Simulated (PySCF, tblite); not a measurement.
# Na2H2O2: changes of charge

Aim: compute the changes of charge of Na2H2O2.

Computed with tblite 0.8.0 and PySCF 2.14.0 and routines of our own; the level stands in each step. Atoms count from 0.

## Step 1: The starting structure

6 atoms, charge 0, multiplicity 1; geometry from: start built from the parent or by distance geometry.

## Step 2: Relaxing the molecule with GFN2-xTB

Job settings and geometry (Å):

```
{"job": {"kind": "relax", "xc": "GFN2-xTB", "basis": "xTB"}, "charge": 0, "multiplicity": 1}
Na     0.682000    -0.968400    -0.759600
O      1.280300     0.526100     0.447200
Na    -0.650100     0.950300     0.763200
O     -1.293400    -0.505700    -0.486300
H      2.131800     0.872300     0.778500
H     -2.144300    -0.870800    -0.786100
```

The run is started by

```console
> OMP_NUM_THREADS=1 python redox_run.py task.json out
```

This one command runs all jobs of the session in turn.

The log of the run:

```text
step      E/eV     max force
  0    -261.70877    0.618
  1    -261.71458    0.153
  2    -261.71498    0.055
  3    -261.71516    0.050
  4    -261.71598    0.095
  5    -261.71624    0.060
  6    -261.71632    0.019
  7    -261.71634    0.016
  8    -261.71638    0.034
  9    -261.71644    0.049
 10    -261.71651    0.044
 11    -261.71655    0.021
 12    -261.71656    0.007
```

The steps of the relaxation:

```
step  energy from step 0 (eV)  largest force (eV/Å)
   0                   0.0000                0.6175
   1                  -0.0058                0.1529
   2                  -0.0062                0.0552
   3                  -0.0064                0.0500
   4                  -0.0072                0.0952
   5                  -0.0075                0.0596
   6                  -0.0075                0.0186
   7                  -0.0076                0.0160
   8                  -0.0076                0.0336
   9                  -0.0077                0.0486
  10                  -0.0077                0.0442
  11                  -0.0078                0.0206
  12                  -0.0078                0.0073
```

Distances of close pairs at the start and the end, largest changes first:

| bond | before (Å) | after (Å) | change (Å) |
| --- | --- | --- | --- |
| Na0–O3 | 2.047 | 2.022 | -0.025 |
| O1–Na2 | 2.002 | 2.026 | +0.024 |
| O1–H4 | 0.977 | 0.964 | -0.014 |
| O3–H5 | 0.973 | 0.964 | -0.010 |
| Na0–O1 | 2.012 | 2.022 | +0.010 |
| Na2–O3 | 2.024 | 2.026 | +0.002 |
| Na0–Na2 | 2.788 | 2.786 | -0.002 |

The next job starts from the end point, and lists it.

## Step 3: Harmonic vibrations with GFN2-xTB

Job settings and geometry (Å):

```
{"job": {"kind": "ir", "xc": "GFN2-xTB", "basis": "xTB"}, "charge": 0, "multiplicity": 1}
Na     0.666711    -0.957711    -0.766944
O      1.290715     0.521321     0.461714
Na    -0.665179     0.959319     0.754738
O     -1.286913    -0.522059    -0.478953
H      2.134378     0.868276     0.772008
H     -2.133466    -0.865175    -0.785701
```

The log of the run:

```text
mode    cm-1     km/mol
  1     125.5     57.88
  2     173.7      0.03
  3     203.2     61.60
  4     233.6      0.11
  5     233.8      0.24
  6     239.2    123.60
  7     283.2    130.62
  8     297.7      0.02
  9     404.1      0.00
 10     438.1     90.60
 11    3562.1      0.10
 12    3568.4    135.97
ZPE 58.394  H(298)-E 80.942  G(298)-E -18.242 kJ/mol  S 332.66 J/(mol K)
```

Which atoms move in the most intense modes:

| cm⁻¹ | km/mol | atoms |
| --- | --- | --- |
| 126 | 57.9 | O3 24 %, O1 24 %, Na0 21 %, Na2 21 % |
| 203 | 61.6 | O1 29 %, O3 29 %, Na2 21 %, Na0 21 % |
| 234 | 0.1 | H4 34 %, H5 30 %, O1 12 %, O3 12 % |
| 234 | 0.2 | O1 20 %, O3 19 %, Na2 19 %, Na0 18 % |
| 239 | 123.6 | H5 48 %, H4 40 % |
| 283 | 130.6 | O3 27 %, O1 27 %, Na0 22 %, Na2 21 % |
| 438 | 90.6 | H5 49 %, H4 48 % |
| 3568 | 136.0 | H4 50 %, H5 45 % |

## Step 4: Geometry optimisation at PBE0-D3(BJ)/ma-def2-SVP

The job, as its differences from that of step 3:

```diff
@@ -1,2 +1,2 @@
-{"job": {"kind": "ir", "xc": "GFN2-xTB", "basis": "xTB"}, "charge": 0, "multiplicity": 1}
+{"job": {"xc": "PBE0", "basis": "ma-def2-SVP", "d3": "d3bj", "grid": 1, "kind": "geom"}, "charge": 0, "multiplicity": 1}
 Na     0.666711    -0.957711    -0.766944
```

The log of the run:

```text
step   0  E = -475.76129168  max force = 0.029351
step   1  E = -475.76627024  max force = 0.008724
step   2  E = -475.76353253  max force = 0.019896
step   3  E = -475.76780674  max force = 0.002718
step   4  E = -475.76800464  max force = 0.001087
step   5  E = -475.76802755  max force = 0.000619
step   6  E = -475.76802539  max force = 0.001321
step   7  E = -475.76803746  max force = 0.000453
step   8  E = -475.76804217  max force = 0.000134
optimisation converged
```

Run time: 15 s. Hardware: 1 thread of Arm Neoverse V1, shared host.

Relaxation path: (the energy doesn't fall at every step)

```
step  energy from step 0 (eV)  largest force component (eV/Å)
   0                   0.0000                          1.5093
   1                  -0.1355                          0.4486
   2                  -0.0610                          1.0231
   3                  -0.1773                          0.1398
   4                  -0.1827                          0.0559
   5                  -0.1833                          0.0318
   6                  -0.1832                          0.0679
   7                  -0.1836                          0.0233
   8                  -0.1837                          0.0069
```

Close pairs (by a distance rule), those that changed most:

```
   bond  before (Å)  after (Å)  change (Å)
 Na0–O1       2.022      2.132      +0.110
 Na0–O3       2.022      2.132      +0.110
 Na2–O3       2.026      2.132      +0.106
 O1–Na2       2.026      2.131      +0.106
Na0–Na2       2.786      2.832      +0.046
  O3–H5       0.964      0.957      -0.007
  O1–H4       0.964      0.957      -0.007
```

The next job starts from the end point, and lists it.

```
                         at the end point                value
  point group (found at 0.08 Å tolerance)                  D2h
rotational constants (GHz, main isotopes)  5.482, 5.358, 2.709
                        dipole moment (D)                 0.00
```

## Step 5: Single point (Na₂H₂O₂): BP86-D3(BJ)/ma-def2-SVP

Geometry: PBE0-D3(BJ)/ma-def2-SVP.

Job settings and geometry (Å):

```
{"job": {"kind": "sp", "xc": "BP86", "basis": "ma-def2-SVP", "d3": "d3bj", "grid": 2}, "charge": 0, "multiplicity": 1}
Na     0.682719    -0.975017    -0.774463
O      1.397010     0.571490     0.506736
Na    -0.680268     0.976594     0.759825
O     -1.395189    -0.569851    -0.521296
H      2.233975     0.917792     0.814883
H     -2.232003    -0.917042    -0.828822
```

The log of the run:

```text
coarse grid: 6664 points
cycle   1  E = -475.6587299024  dE =  2.335e-01  |g| = 1.403e+00  |ddm| = 2.100e+00
cycle   2  E = -465.6824701843  dE =  9.976e+00  |g| = 4.356e+00  |ddm| = 1.141e+02
cycle   3  E = -476.0091819725  dE = -1.033e+01  |g| = 4.610e-01  |ddm| = 1.141e+02
cycle   4  E = -476.0729986442  dE = -6.382e-02  |g| = 9.774e-02  |ddm| = 6.449e-01
cycle   5  E = -476.0746328133  dE = -1.634e-03  |g| = 3.103e-02  |ddm| = 1.853e-01
cycle   6  E = -476.0748197510  dE = -1.869e-04  |g| = 9.302e-03  |ddm| = 5.224e-02
cycle   7  E = -476.0748335640  dE = -1.381e-05  |g| = 4.336e-03  |ddm| = 5.738e-03
cycle   8  E = -476.0748371121  dE = -3.548e-06  |g| = 9.710e-04  |ddm| = 2.639e-03
final grid: 55792 points
cycle   9  E = -476.1515711991  dE = -6.731e-06  |g| = 1.552e-02  |ddm| = 3.535e-02
cycle  10  E = -476.1513070060  dE =  2.642e-04  |g| = 3.970e-02  |ddm| = 3.400e-02
cycle  11  E = -476.1516184050  dE = -3.114e-04  |g| = 7.787e-04  |ddm| = 2.643e-02
cycle  12  E = -476.1516185653  dE = -1.603e-07  |g| = 1.288e-04  |ddm| = 2.094e-03
cycle  13  E = -476.1516185681  dE = -2.859e-09  |g| = 6.290e-05  |ddm| = 2.651e-04
converged SCF energy = -476.1516185681
```

Wall time 2.9 s (1 thread of Arm Neoverse V1, shared host).

## Step 6: Single point (Na₂H₂O₂− (doublet)): BP86-D3(BJ)/ma-def2-SVP

Geometry: PBE0-D3(BJ)/ma-def2-SVP, that of another charge or spin state.

Job settings and geometry (Å):

```
{"job": {"kind": "sp", "xc": "BP86", "basis": "ma-def2-SVP", "d3": "d3bj", "grid": 2}, "charge": -1, "multiplicity": 2}
Na     0.682719    -0.975017    -0.774463
O      1.397010     0.571490     0.506736
Na    -0.680268     0.976594     0.759825
O     -1.395189    -0.569851    -0.521296
H      2.233975     0.917792     0.814883
H     -2.232003    -0.917042    -0.828822
```

The log of the run:

```text
final grid: 55792 points
cycle   1  E = -476.1484245702  dE = -3.567e-03  |g| = 1.221e-01  |ddm| = 9.327e-01
cycle   2  E = -476.1086451825  dE =  3.978e-02  |g| = 3.432e-01  |ddm| = 6.177e-01
cycle   3  E = -476.1564849451  dE = -4.784e-02  |g| = 2.890e-02  |ddm| = 2.738e-01
cycle   4  E = -476.1569875425  dE = -5.026e-04  |g| = 2.538e-03  |ddm| = 1.525e-01
cycle   5  E = -476.1568902030  dE =  9.734e-05  |g| = 4.710e-03  |ddm| = 2.702e-01
cycle   6  E = -476.1570041864  dE = -1.140e-04  |g| = 1.905e-03  |ddm| = 2.960e-01
cycle   7  E = -476.1570281940  dE = -2.401e-05  |g| = 2.444e-04  |ddm| = 1.041e-01
cycle   8  E = -476.1570285108  dE = -3.168e-07  |g| = 1.960e-04  |ddm| = 1.824e-02
cycle   9  E = -476.1570285412  dE = -3.044e-08  |g| = 4.546e-05  |ddm| = 1.541e-03
cycle  10  E = -476.1570285484  dE = -7.138e-09  |g| = 2.160e-05  |ddm| = 3.227e-03
converged SCF energy = -476.1570285484
```

Wall time 3.8 s (1 thread of Arm Neoverse V1, shared host).

## Step 7: Optimising the geometry with GFN2-xTB

This step treats Na2H2O2− (doublet).

Job settings and geometry (Å):

```
{"job": {"kind": "relax", "xc": "GFN2-xTB", "basis": "xTB"}, "charge": -1, "multiplicity": 2}
Na     0.699000    -0.981100    -0.779700
O      1.386300     0.580100     0.483700
Na    -0.662800     0.969000     0.763000
O     -1.397700    -0.555200    -0.541900
H      2.230800     0.914000     0.826200
H     -2.243000    -0.918800    -0.837600
```

The log of the run:

```text
step      E/eV     max force
  0    -265.23727    0.482
  1    -265.24652    0.397
  2    -265.38233    1.032
  3    -265.44622    0.632
  4    -265.45900    0.311
  5    -265.46267    0.311
  6    -265.47432    0.473
  7    -265.49139    0.799
  8    -265.50921    0.843
  9    -265.51921    0.465
 10    -265.52276    0.066
 11    -265.52293    0.056
 12    -265.52324    0.068
 13    -265.52442    0.119
 14    -265.53091    0.453
 15    -265.52113    1.581
 16    -265.53675    0.691
 17    -265.54161    0.833
 18    -265.51332    2.092
 19    -265.55081    0.999
 20    -265.55755    1.111
 21    -265.53768    2.378
 22    -265.58371    1.348
 23    -265.60000    1.408
 24    -265.69202    1.961
 25    -265.77296    1.613
 26    -265.88795    0.441
 27    -265.89499    0.159
 28    -265.89673    0.133
 29    -265.89776    0.132
 30    -265.90219    0.277
 31    -265.90879    0.383
 32    -265.91535    0.311
 33    -265.91941    0.281
 34    -265.92296    0.261
 35    -265.92590    0.225
 36    -265.92963    0.225
 37    -265.93117    0.242
 38    -265.93193    0.105
 39    -265.93227    0.027
 40    -265.93229    0.027
 41    -265.93239    0.035
 42    -265.93249    0.040
 43    -265.93263    0.034
 44    -265.93275    0.035
 45    -265.93283    0.043
 46    -265.93291    0.044
 47    -265.93295    0.023
 48    -265.93296    0.013
 49    -265.93297    0.016
 50    -265.93299    0.031
 51    -265.93304    0.051
 52    -265.93311    0.071
 53    -265.93322    0.071
 54    -265.93330    0.038
 55    -265.93332    0.005
```

Step by step: (not every step is listed)

```
step  energy from step 0 (eV)  largest force (eV/Å)
   0                   0.0000                0.4822
   1                  -0.0092                0.3969
   2                  -0.1451                1.0316
   3                  -0.2089                0.6325
   4                  -0.2217                0.3105
   5                  -0.2254                0.3110
   6                  -0.2370                0.4727
   7                  -0.2541                0.7990
   8                  -0.2719                0.8432
  12                  -0.2860                0.0680
  16                  -0.2995                0.6915
  20                  -0.3203                1.1115
  24                  -0.4547                1.9609
  28                  -0.6595                0.1325
  32                  -0.6781                0.3111
  36                  -0.6924                0.2249
  40                  -0.6950                0.0266
  44                  -0.6955                0.0349
  48                  -0.6957                0.0126
  50                  -0.6957                0.0310
  51                  -0.6958                0.0513
  52                  -0.6958                0.0715
  53                  -0.6959                0.0707
  54                  -0.6960                0.0382
  55                  -0.6960                0.0055
```

Close pairs (by a distance rule), those that changed most:

| bond | before (Å) | after (Å) | change (Å) |
| --- | --- | --- | --- |
| Na0–O3 | 2.153 | 3.445 | +1.292 |
| Na0–O1 | 2.123 | 3.149 | +1.027 |
| Na2–O3 | 2.137 | 1.957 | -0.180 |
| O1–Na2 | 2.104 | 1.977 | -0.127 |
| Na0–Na2 | 2.835 | 2.814 | -0.021 |
| O1–H4 | 0.971 | 0.963 | -0.007 |
| O3–H5 | 0.967 | 0.963 | -0.003 |

The final coordinates are the input of the step that follows.

## Step 8: Harmonic vibrations with GFN2-xTB

Job settings and geometry (Å):

```
{"job": {"kind": "ir", "xc": "GFN2-xTB", "basis": "xTB"}, "charge": -1, "multiplicity": 2}
Na     1.211401    -1.494679    -1.118992
O      1.498872     0.971666     0.818041
Na    -0.318262     0.409217     0.278091
O     -1.970648    -0.377313    -0.416221
H      2.353187     1.295009     1.124486
H     -2.762061    -0.795953    -0.771691
```

The log of the run:

```text
mode    cm-1     km/mol
  1      27.0     12.64
  2     109.8     24.93
  3     125.2     53.35
  4     232.3     11.98
  5     249.8      0.07
  6     305.2     80.15
  7     327.9      7.52
  8     349.5     46.91
  9     363.6    139.46
 10     383.5     65.14
 11    3586.2    238.00
 12    3594.6    112.93
ZPE 57.748  H(298)-E 81.107  G(298)-E -27.381 kJ/mol  S 363.87 J/(mol K)
```

The strongest bands and the atoms that carry them (share of the mass-weighted mode):

```
cm⁻¹  km/mol                                 atoms
 110    24.9            Na2 56 %, O1 19 %, O3 19 %
 125    53.4  O1 32 %, Na0 31 %, O3 20 %, Na2 12 %
 305    80.2                      H4 69 %, H5 21 %
 350    46.9   Na2 38 %, H4 21 %, O3 19 %, O1 13 %
 364   139.5                      H5 72 %, H4 19 %
 384    65.1            H4 54 %, Na2 20 %, H5 11 %
3586   238.0                               H4 88 %
3595   112.9                               H5 88 %
```

## Step 9: Optimising the geometry at PBE0-D3(BJ)/ma-def2-SVP

This step treats Na₂H₂O₂− (doublet).

Job settings and geometry (Å):

```
{"job": {"xc": "PBE0", "basis": "ma-def2-SVP", "d3": "d3bj", "grid": 1, "kind": "geom"}, "charge": -1, "multiplicity": 2}
Na     0.682719    -0.975017    -0.774463
O      1.397010     0.571490     0.506736
Na    -0.680268     0.976594     0.759825
O     -1.395189    -0.569851    -0.521296
H      2.233975     0.917792     0.814883
H     -2.232003    -0.917042    -0.828822
```

The log of the run:

```text
step   0  E = -475.76948164  max force = 0.001946
step   1  E = -475.76920351  max force = 0.005194
step   2  E = -475.76943599  max force = 0.003450
step   3  E = -475.76946717  max force = 0.002870
step   4  E = -475.76958748  max force = 0.001754
step   5  E = -475.76942450  max force = 0.006303
step   6  E = -475.76958590  max force = 0.001964
step   7  E = -475.76960237  max force = 0.000402
optimisation converged
```

It took 23 s on 1 thread of Arm Neoverse V1, shared host.

Relaxation path: (the energy doesn't fall at every step)

```csv
step,energy from step 0 (eV),largest force component (eV/Å)
0,0.0000,0.1001
1,0.0076,0.2671
2,0.0012,0.1774
3,0.0004,0.1476
4,-0.0029,0.0902
5,0.0016,0.3241
6,-0.0028,0.1010
7,-0.0033,0.0207
```

Distances of close pairs at the start and the end, largest changes first:

```csv
bond,before (Å),after (Å),change (Å)
Na0–Na2,2.832,2.873,+0.041
O1–Na2,2.131,2.152,+0.020
Na2–O3,2.132,2.149,+0.017
Na0–O1,2.132,2.148,+0.017
Na0–O3,2.132,2.147,+0.015
O3–H5,0.957,0.957,+0.000
O1–H4,0.957,0.957,+0.000
```

The final coordinates are the input of the step that follows.

```csv
at the end point,value
point group (found at 0.08 Å tolerance),D2h
"rotational constants (GHz, main isotopes)","5.328, 5.325, 2.663"
⟨S²⟩,0.750
```

## Step 10: Single point (Na₂H₂O₂): BP86-D3(BJ)/ma-def2-SVP

Geometry: PBE0-D3(BJ)/ma-def2-SVP, that of another charge or spin state.

Job settings and geometry (Å):

```
{"job": {"kind": "sp", "xc": "BP86", "basis": "ma-def2-SVP", "d3": "d3bj", "grid": 2}, "charge": 0, "multiplicity": 1}
Na     0.668622    -0.993522    -0.791478
O      1.404885     0.551285     0.507511
Na    -0.682552     0.994970     0.781754
O     -1.414192    -0.550160    -0.520362
H      2.248418     0.881571     0.816230
H     -2.259636    -0.878545    -0.825932
```

The log of the run:

```text
coarse grid: 6664 points
cycle   1  E = -475.6592056850  dE =  2.239e-01  |g| = 1.399e+00  |ddm| = 2.092e+00
cycle   2  E = -465.6554860731  dE =  1.000e+01  |g| = 4.350e+00  |ddm| = 1.095e+02
cycle   3  E = -476.0074720168  dE = -1.035e+01  |g| = 4.649e-01  |ddm| = 1.095e+02
cycle   4  E = -476.0722243013  dE = -6.475e-02  |g| = 9.883e-02  |ddm| = 6.436e-01
cycle   5  E = -476.0738986994  dE = -1.674e-03  |g| = 3.183e-02  |ddm| = 1.859e-01
cycle   6  E = -476.0740781450  dE = -1.794e-04  |g| = 1.330e-02  |ddm| = 5.259e-02
cycle   7  E = -476.0741037932  dE = -2.565e-05  |g| = 6.999e-03  |ddm| = 7.726e-03
cycle   8  E = -476.0741135142  dE = -9.721e-06  |g| = 9.369e-04  |ddm| = 4.247e-03
final grid: 55792 points
cycle   9  E = -476.1517371758  dE = -2.844e-06  |g| = 1.606e-02  |ddm| = 3.356e-02
cycle  10  E = -476.1514503323  dE =  2.868e-04  |g| = 4.130e-02  |ddm| = 3.578e-02
cycle  11  E = -476.1517877583  dE = -3.374e-04  |g| = 7.700e-04  |ddm| = 2.755e-02
cycle  12  E = -476.1517879088  dE = -1.504e-07  |g| = 9.336e-05  |ddm| = 1.753e-03
cycle  13  E = -476.1517879105  dE = -1.742e-09  |g| = 3.964e-05  |ddm| = 2.173e-04
converged SCF energy = -476.1517879105
```

Wall time 2.9 s (1 thread of Arm Neoverse V1, shared host).

## Step 11: Single point (Na2H2O2− (doublet)): BP86-D3(BJ)/ma-def2-SVP

Geometry: PBE0-D3(BJ)/ma-def2-SVP.

Job settings and geometry (Å):

```
{"job": {"kind": "sp", "xc": "BP86", "basis": "ma-def2-SVP", "d3": "d3bj", "grid": 2}, "charge": -1, "multiplicity": 2}
Na     0.668622    -0.993522    -0.791478
O      1.404885     0.551285     0.507511
Na    -0.682552     0.994970     0.781754
O     -1.414192    -0.550160    -0.520362
H      2.248418     0.881571     0.816230
H     -2.259636    -0.878545    -0.825932
```

The log of the run:

```text
final grid: 55792 points
cycle   1  E = -476.1488729919  dE = -3.487e-03  |g| = 1.223e-01  |ddm| = 9.099e-01
cycle   2  E = -476.1083374256  dE =  4.054e-02  |g| = 3.452e-01  |ddm| = 6.438e-01
cycle   3  E = -476.1569095680  dE = -4.857e-02  |g| = 2.936e-02  |ddm| = 3.851e-01
cycle   4  E = -476.1564449812  dE =  4.646e-04  |g| = 1.344e-02  |ddm| = 6.695e-01
cycle   5  E = -476.1573809115  dE = -9.359e-04  |g| = 4.332e-03  |ddm| = 7.250e-01
cycle   6  E = -476.1574930234  dE = -1.121e-04  |g| = 9.350e-04  |ddm| = 2.102e-01
cycle   7  E = -476.1575004206  dE = -7.397e-06  |g| = 5.082e-04  |ddm| = 6.953e-02
cycle   8  E = -476.1575014451  dE = -1.024e-06  |g| = 4.037e-04  |ddm| = 1.707e-02
cycle   9  E = -476.1575014482  dE = -3.179e-09  |g| = 1.421e-04  |ddm| = 1.233e-02
cycle  10  E = -476.1575015628  dE = -1.146e-07  |g| = 5.697e-05  |ddm| = 1.016e-02
cycle  11  E = -476.1575015860  dE = -2.314e-08  |g| = 6.523e-06  |ddm| = 3.095e-03
cycle  12  E = -476.1575015861  dE = -1.389e-10  |g| = 3.028e-06  |ddm| = 4.629e-04
converged SCF energy = -476.1575015861
```

Run time: 4.4 s. Hardware: 1 thread of Arm Neoverse V1, shared host.

## Step 12: Single point (Na₂H₂O₂): BP86-D3(BJ)/ma-def2-SVP in water

Geometry: PBE0-D3(BJ)/ma-def2-SVP.

Job settings and geometry (Å):

```
{"job": {"kind": "sp", "xc": "BP86", "basis": "ma-def2-SVP", "d3": "d3bj", "grid": 2, "solvent": "water"}, "charge": 0, "multiplicity": 1}
Na     0.682719    -0.975017    -0.774463
O      1.397010     0.571490     0.506736
Na    -0.680268     0.976594     0.759825
O     -1.395189    -0.569851    -0.521296
H      2.233975     0.917792     0.814883
H     -2.232003    -0.917042    -0.828822
```

The log of the run:

```text
final grid: 55792 points
cycle   1  E = -476.1677244921  dE = -3.895e-04  |g| = 2.265e-02  |ddm| = 1.509e-01
cycle   2  E = -476.1671655142  dE =  5.590e-04  |g| = 5.830e-02  |ddm| = 5.399e-02
cycle   3  E = -476.1678337260  dE = -6.682e-04  |g| = 1.392e-03  |ddm| = 3.832e-02
cycle   4  E = -476.1678341329  dE = -4.069e-07  |g| = 2.925e-04  |ddm| = 2.930e-03
cycle   5  E = -476.1678341517  dE = -1.878e-08  |g| = 5.229e-05  |ddm| = 4.420e-04
cycle   6  E = -476.1678341522  dE = -5.138e-10  |g| = 1.909e-05  |ddm| = 5.292e-05
converged SCF energy = -476.1678341522
```

Run time: 1.2 s. Hardware: 1 thread of Arm Neoverse V1, shared host; peak memory 0.38 GiB.

## Step 13: Single point (Na₂H₂O₂− (doublet)): BP86-D3(BJ)/ma-def2-SVP in water

Geometry: PBE0-D3(BJ)/ma-def2-SVP.

Job settings and geometry (Å):

```
{"job": {"kind": "sp", "xc": "BP86", "basis": "ma-def2-SVP", "d3": "d3bj", "grid": 2, "solvent": "water"}, "charge": -1, "multiplicity": 2}
Na     0.668622    -0.993522    -0.791478
O      1.404885     0.551285     0.507511
Na    -0.682552     0.994970     0.781754
O     -1.414192    -0.550160    -0.520362
H      2.248418     0.881571     0.816230
H     -2.259636    -0.878545    -0.825932
```

The log of the run:

```text
final grid: 55792 points
cycle   1  E = -476.2216015647  dE = -1.221e-02  |g| = 3.739e-02  |ddm| = 1.194e+00
cycle   2  E = -476.2180435476  dE =  3.558e-03  |g| = 1.131e-01  |ddm| = 3.395e-01
cycle   3  E = -476.2233142774  dE = -5.271e-03  |g| = 9.524e-03  |ddm| = 9.050e-02
cycle   4  E = -476.2234541465  dE = -1.399e-04  |g| = 1.898e-03  |ddm| = 5.984e-02
cycle   5  E = -476.2235567414  dE = -1.026e-04  |g| = 2.116e-03  |ddm| = 5.027e-02
cycle   6  E = -476.2235297727  dE =  2.697e-05  |g| = 1.960e-03  |ddm| = 1.082e-02
cycle   7  E = -476.2234383092  dE =  9.146e-05  |g| = 1.217e-03  |ddm| = 6.901e-02
cycle   8  E = -476.2234381152  dE =  1.940e-07  |g| = 5.928e-04  |ddm| = 1.233e-02
cycle   9  E = -476.2234412079  dE = -3.093e-06  |g| = 2.046e-04  |ddm| = 1.799e-02
cycle  10  E = -476.2234406389  dE =  5.690e-07  |g| = 5.017e-05  |ddm| = 8.417e-03
cycle  11  E = -476.2234406230  dE =  1.590e-08  |g| = 7.579e-06  |ddm| = 1.382e-03
cycle  12  E = -476.2234406226  dE =  4.159e-10  |g| = 1.039e-06  |ddm| = 2.117e-04
converged SCF energy = -476.2234406226
```

It took 3.2 s on 1 thread of Arm Neoverse V1, shared host; peak memory 0.38 GiB.

(Part 1 of 2 ends here.)
